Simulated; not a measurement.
# Ti2W3: further runs on a relaxed guess, part 2 of 2

The task, for Ti2W3: get its elastic tensor and repeat the electronic structure at other levels of theory.

DFT PBE, scalar-relativistic, plane waves, PAW.

## 4. Changing settings: xc lda

Contents of input.yaml:

```yaml
crystal:
  lattice:
    - [0.0, 2.2742909092, 11.3997820402]
    - [1.5862527022, 0.0, 11.3997820402]
    - [1.5862527022, 2.2742909092, 0.0]
  atoms:
    - { symbol: Ti, position: [0.1954580362, 0.1954580362, 0.8045419638] }
    - { symbol: Ti, position: [0.8045419638, 0.8045419638, 0.1954580362] }
    - { symbol: W, position: [0.0, 0.0, 0.0] }
    - { symbol: W, position: [0.5976668756, 0.5976668756, 0.4023331244] }
    - { symbol: W, position: [0.4023331244, 0.4023331244, 0.5976668756] }
basis:
  ecutwfc: 500
kpoints:
  mp_grid: { grid: [14, 14, 14] }
hamiltonian:
  xc: lda
scf:
  occupations: { method: gaussian, width: 0.1 }
output:
  forces: true
  eigenvalues: true
  stress: true
```

Launch:

```console
> dft run input.yaml --threads 4 --pin off --max-ram 8192MiB --backend cpu --events-out ev --progress --plain --runs-dir out
```

Log (excerpt; [...] marks lines left out):

```text
Warning: RAYON_NUM_THREADS=4 ignored (pool sized by the plan → 4); use --threads N
[...]
Pseudopotentials: kind: paw
Pseudopotential: Ti, paw, valence charge 12, recommended cutoff 420 eV (normal), Ti.paw
Pseudopotential: W, paw, valence charge 14, recommended cutoff 420 eV (normal), W.paw
Functional definition: SPW92
[...]
Crystal: 5 atoms, lattice volume = 82.252 Å³
Basis set: ecut = 500 eV, 2069 PW (Γ), FFT grids on a1−a2, a2, a3
Bands: 40, of which v1, the nominal top of the filled ones, is band 33 counted from 1 (32 counted from 0)
Symmetry: 8 space group operations
Space group: Fmmm (ITA 69), of the structure as read, at distance tolerance 4.3e-5 Å
k-points: 428 of 2744
[...]
SCF iter   1: F=—  HF=-35290.073115 eV  |F-HF|=—  |Δ(HF+E_count)|=         —  Δρ=1.20e-2  dr2=1.60e0  ethr=1.77e-3  ⟨swp⟩=4.1  Hψ=63975  notcnv=0
[...]
SCF iter   7: F=-35290.019348 eV  HF=-35290.019348 eV  |F-HF|=3.00e-9  |Δ(HF+E_count)|=   2.28e-8  Δρ=2.28e-6  dr2=4.35e-9  ethr=1.52e-10  ⟨swp⟩=9.7  Hψ=64950  notcnv=0
[...]
SCF converged after 7 iterations
Free energy (F): -35290.019348 eV
[...]
E sigma→0 (E₀):  -35290.003945 eV
Entropy (-TS):   -0.030805 eV (-6.161 meV/atom)
Fermi energy:    18.006348 eV
[...]
--- Forces (eV/Å), atoms counted from 1 ---
  atom   1  Ti    -0.00000000     0.00000000    -0.20856085
  atom   2  Ti     0.00000000    -0.00000000     0.20856085
  atom   3  W      0.00000000    -0.00000000     0.00000000
  atom   4  W     -0.00000000     0.00000000    -0.11354700
  atom   5  W      0.00000000    -0.00000000     0.11354700
[...]
--- Stress (GPa, compression-positive) ---
      -12.097175       0.000000       0.000000
        0.000000     -11.972864      -0.000000
        0.000000      -0.000000     -11.889710
  P = ⅓ Tr σ = -11.9866 GPa (-119.866 kbar)
--- Band table (eV; the first three rows and the last of 428) ---
[...]
```

It took 24 s on 4 threads of Intel Xeon at 2.70GHz, shared host; peak memory 1.4 GiB.

| run | ending | energy change | pressure (GPa) | gap (eV) | force (eV/Å) | cycles | time |
| --- | --- | --- | --- | --- | --- | --- | --- |
| step 3 | converged | - | -2.7 | 0.00 | 0.10 | 8 | 1.8 min |
| variant | converged | not comparable | -12.0 | 0.00 | 0.21 | 7 | 24 s |

After a change of functional the difference of the totals has no physical meaning; the pressure goes from -2.7 to -12.0 GPa and the largest force goes from 0.10 to 0.21 eV/Å. At this fixed cell a lower pressure means that this functional prefers a smaller volume than the reference.

## 5. The levels side by side

| level | gap (eV) | pressure (GPa) | CPU time | against the first |
| --- | --- | --- | --- | --- |
| PBE | 0.00 | 0.0 | 5.8 min | × 1 |
| r2SCAN | 0.00 | -2.7 | 6.9 min | × 1.2 |

All at the geometry relaxed with the first.

## 6. Results

The summary covers parts 1 to 2.

```
                          quantity                         value
       C11, C12, C44 (relaxed-ion)              329, 145, -6 GPa
       C33, C13, C66 (relaxed-ion)              294, 132, 79 GPa
                      gap (r2SCAN)                  none (metal)
states at the Fermi level (r2SCAN)          4.87 per eV per cell
            Bader charges (r2SCAN)  Ti +0.55, W -0.56 to +0.01 e
```

The relaxed-ion tensor has an eigenvalue of -5.6 GPa, so some strain lowers the energy: the cell is mechanically unstable. All levels find a metal. At this fixed cell r2SCAN gives -2.7 GPa, so it would relax to a smaller volume. Spin-orbit coupling is left out, which matters for the bands of W.
